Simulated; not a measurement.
# GeH2Me(NHMe) (C₂H₉GeN): reading failed and doubtful runs

2 inputs were typed for GeH2Me(NHMe) (C₂H₉GeN). Each is run as it stands; the log then has to tell whether the result can be used.

Program: an electronic-structure code, Gaussian basis. Level of theory: the settings change from run to run. These are calculated values, not measurements.

### Step 1. The molecule

The structure was relaxed beforehand with PBE0-D4/def2-SVP.

13 atoms, charge 0, spin multiplicity 1.

Atoms are counted from 1 here; the program's logs count them from 0.

Bond lengths: Ge1–H2 1.543 Å, Ge1–H3 1.555 Å, Ge1–C4 1.946 Å, Ge1–N8 1.838 Å, C4–H5 1.100 Å, C4–H6 1.099 Å, C4–H7 1.100 Å, N8–C9 1.443 Å, N8–H10 1.016 Å, C9–H11 1.111 Å, C9–H12 1.103 Å, C9–H13 1.104 Å. Angles: H2–Ge1–H3 108.1°, H2–Ge1–C4 112.1°, H2–Ge1–N8 106.1°, H3–Ge1–C4 109.9°, H3–Ge1–N8 113.3°, C4–Ge1–N8 107.4°, Ge1–C4–H5 110.5°, Ge1–C4–H6 110.1°, Ge1–C4–H7 110.6°, H5–C4–H6 108.8°, H5–C4–H7 108.1°, H6–C4–H7 108.7°, Ge1–N8–C9 120.6°, Ge1–N8–H10 113.5°, C9–N8–H10 112.4°, N8–C9–H11 115.3°, N8–C9–H12 109.8°, N8–C9–H13 110.8° and more.

### Step 2. Input 1

The input, in.yaml:

```yaml
crystal:
  periodic: [false, false, false]
  atoms:
    - {symbol: Ge, position_ang: [0.572052, 0.608767, 0.273493]}
    - {symbol: H, position_ang: [0.776069, 0.532321, 1.800816]}
    - {symbol: H, position_ang: [1.973182, 0.601456, -0.400763]}
    - {symbol: C, position_ang: [-0.410141, 2.204349, -0.253626]}
    - {symbol: H, position_ang: [0.139550, 3.110197, 0.040351]}
    - {symbol: H, position_ang: [-1.397628, 2.216352, 0.229146]}
    - {symbol: H, position_ang: [-0.551048, 2.228563, -1.344453]}
    - {symbol: N, position_ang: [-0.459436, -0.843719, -0.177348]}
    - {symbol: C, position_ang: [-0.028718, -2.181938, 0.149518]}
    - {symbol: H, position_ang: [-0.858615, -0.782967, -1.109498]}
    - {symbol: H, position_ang: [0.823046, -2.565600, -0.450944]}
    - {symbol: H, position_ang: [0.280497, -2.227310, 1.207147]}
    - {symbol: H, position_ang: [-0.858811, -2.900461, 0.036150]}
basis:
  gaussian: {orbitals: def2-mTZVP}
hamiltonian: {xc: {name: PBE1PBE}}
scf: {omitted_lower_state_checks: [starts]}
output: {forces: true}
```

The run is started by

```bash
$ dft run in.yaml --threads 4 --pin off --events-out ev --progress --plain --max-ram 3916MiB
```

What it wrote:

```text
Error: YAML parse error: error: line 19 column 19: hamiltonian.xc: no functional is named "PBE1PBE"; the names, which are not case-sensitive, are SVWN5, SPW92, PBE, PBE0, PBEsol, revPBE, revPBE0, RPBE, rPW86-PBE, HSE06, wPBEh, LC-wPBE, HISS, HF, BLYP, B3LYP, B3LYP5, BHLYP, CAM-B3LYP, r2SCAN, r2SCANh, r2SCAN0, r2SCAN50, B97, wB97, wB97X, wB97X-V, B97M-V, wB97M-V, B2PLYP, B2GP-PLYP, PBE0-DH, PBE-QIDH
  --> <input>:19:19
   |
17 | basis:
18 |   gaussian: {orbitals: def2-mTZVP}
19 | hamiltonian: {xc: {name: PBE1PBE}}
   |                   ^ hamiltonian.xc: no functional is named "PBE1PBE"; the names, which are not case-sensitive, are SVWN5, SPW92, PBE, PBE0, PBEsol, revPBE, revPBE0, RPBE, rPW86-PBE, HSE06, wPBEh, LC-wPBE, HISS, HF, BLYP, B3LYP, B3LYP5, BHLYP, CAM-B3LYP, r2SCAN, r2SCANh, r2SCAN0, r2SCAN50, B97, wB97, wB97X, wB97X-V, B97M-V, wB97M-V, B2PLYP, B2GP-PLYP, PBE0-DH, PBE-QIDH
20 | scf: {omitted_lower_state_checks: [starts]}
21 | output: {forces: true}
   |
```

It took 0.05 s on 4 threads of Arm Neoverse V1, shared host.

Diagnosis: Refused before any calculation. The method's name isn't one that the program takes here. To mend it, name a functional that the program knows.

### Step 3. Input 2

The input, in.yaml:

```yaml
crystal:
  periodic: [false, false, false]
  atoms:
    - {symbol: Ge, position_ang: [0.572052, 0.608767, 0.273493]}
    - {symbol: H, position_ang: [0.776069, 0.532321, 1.800816]}
    - {symbol: H, position_ang: [1.973182, 0.601456, -0.400763]}
    - {symbol: C, position_ang: [-0.410141, 2.204349, -0.253626]}
    - {symbol: H, position_ang: [0.139550, 3.110197, 0.040351]}
    - {symbol: H, position_ang: [-1.397628, 2.216352, 0.229146]}
    - {symbol: H, position_ang: [-0.551048, 2.228563, -1.344453]}
    - {symbol: N, position_ang: [-0.459436, -0.843719, -0.177348]}
    - {symbol: C, position_ang: [-0.028718, -2.181938, 0.149518]}
    - {symbol: H, position_ang: [-0.858615, -0.782967, -1.109498]}
    - {symbol: H, position_ang: [0.823046, -2.565600, -0.450944]}
    - {symbol: H, position_ang: [0.280497, -2.227310, 1.207147]}
    - {symbol: H, position_ang: [-0.858811, -2.900461, 0.036150]}
basis:
  gaussian: {orbitals: def2-TZVP}
magnetization: {spin_polarized: true, initial_magnetization: 1}
hamiltonian: {xc: {name: r2SCAN50}, dispersion: d3bj}
```

The command is unchanged.

What it wrote:

```text
Error: a molecule whose nuclei and cores have a total charge of 60 cannot have a net charge of 0 together with 1 unpaired electrons
```

It took 0.05 s on 4 threads of Arm Neoverse V1, shared host.

Diagnosis: Refused before any calculation. The number of unpaired electrons doesn't fit the electron count. To mend it, make charge and initial_magnetization agree: an even electron count takes an even number of unpaired electrons.

### Step 4. How the tries ended

```tsv
input	level	ended	cause	time
1	PBE1PBE/def2-mTZVP	refused	the method's name isn't one that the program takes here	0.05 s
2	r2SCAN50/def2-TZVP	refused	the number of unpaired electrons doesn't fit the electron count	0.05 s
```

2 refused. A refusal costs next to no computing time.
